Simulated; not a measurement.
C₂H₅NOSi, SMILES CO[SiH]1C=N1: vertical energies of changing the electron count, run with the Python package of the program (0.2.0).

Contents of `c2h5nosi.xyz`:
```text
10

C    -1.53300    0.36180   -0.22060
O    -0.71840   -0.60010   -0.73830
Si    0.88860   -0.37330   -0.61740
C     1.85450   -0.86180    0.82480
N     1.18350    0.20020    1.07770
H    -2.60410    0.16370   -0.52680
H    -1.52340    0.44700    0.86610
H    -1.31380    1.40890   -0.66210
H     1.41900    0.74950   -1.41430
H     2.43030   -1.54700    1.41370
```

The script, `run_ip.py`:
```python
import logging
import sys

import dft as az

logging.basicConfig(stream=sys.stdout, format="%(name)s: %(message)s")
logger = logging.getLogger("run")
logger.setLevel(logging.INFO)

BASIS = "def2-SVPD"
XC = "R2SCAN0"


def energy(molecule, charge=0, unpaired=0):
    calc = molecule.calculation().basis(gaussian=BASIS).functional(XC)
    if charge:
        calc = calc.charge(charge)
    if unpaired:
        calc = calc.spin("collinear", total=unpaired)
    report = calc.run(threads=1).report
    if report["published_state_doubts"]:
        print("  doubts:", report["published_state_doubts"])
    return report["free_energy_ev"]

system = az.Crystal.molecule_from_extxyz("c2h5nosi.xyz")

parent = energy(system, 0, 0)
cation = energy(system, 1, 1)
logger.info(f"E(N)   = {parent:.5f} eV")
logger.info(f"E(N-1) = {cation:.5f} eV  (1 unpaired)")
logger.info(f"vertical ionisation energy {cation - parent:.3f} eV")
anion = energy(system, -1, 1)
logger.info(f"E(N+1) = {anion:.5f} eV  (1 unpaired)")
logger.info(f"vertical electron affinity {parent - anion:.3f} eV" + ("" if anion < parent else " (unbound in this basis)"))
logger.info(f"fundamental gap IP - EA = {cation + anion - 2 * parent:.3f} eV")
```

What does it cost to change the electron count at this fixed geometry?

At this unrelaxed geometry removing an electron costs 8.89 eV and an added one is unbound in this basis (by 0.42 eV).

The run itself:

Running `python run_ip.py` prints:
```text
run: E(N)   = -13557.25115 eV
run: E(N-1) = -13548.36307 eV  (1 unpaired)
run: vertical ionisation energy 8.888 eV
run: E(N+1) = -13556.83477 eV  (1 unpaired)
run: vertical electron affinity -0.416 eV (unbound in this basis)
run: fundamental gap IP - EA = 9.304 eV
```

Notes:
- Total energies depend on the basis set; only differences at equal settings carry meaning.
- The geometry is a force-field or estimated start, not a minimum of this method, and the basis set is short of its limit. All parts are taken at fixed geometry, without zero-point energy. At an unrelaxed start these energies can be a whole eV from those at the minimum, and a small affinity can change sign.
- A negative electron affinity means that the anion is unbound here; its size hangs on the basis and tends to about zero as the basis grows, and so does its part in any gap built on it.
- Run time: 120 s on 1 thread of Arm Neoverse V1, on a shared host, peak memory 0.69 GiB.

(Lines on the test bed's own set-up are left out of the output.)
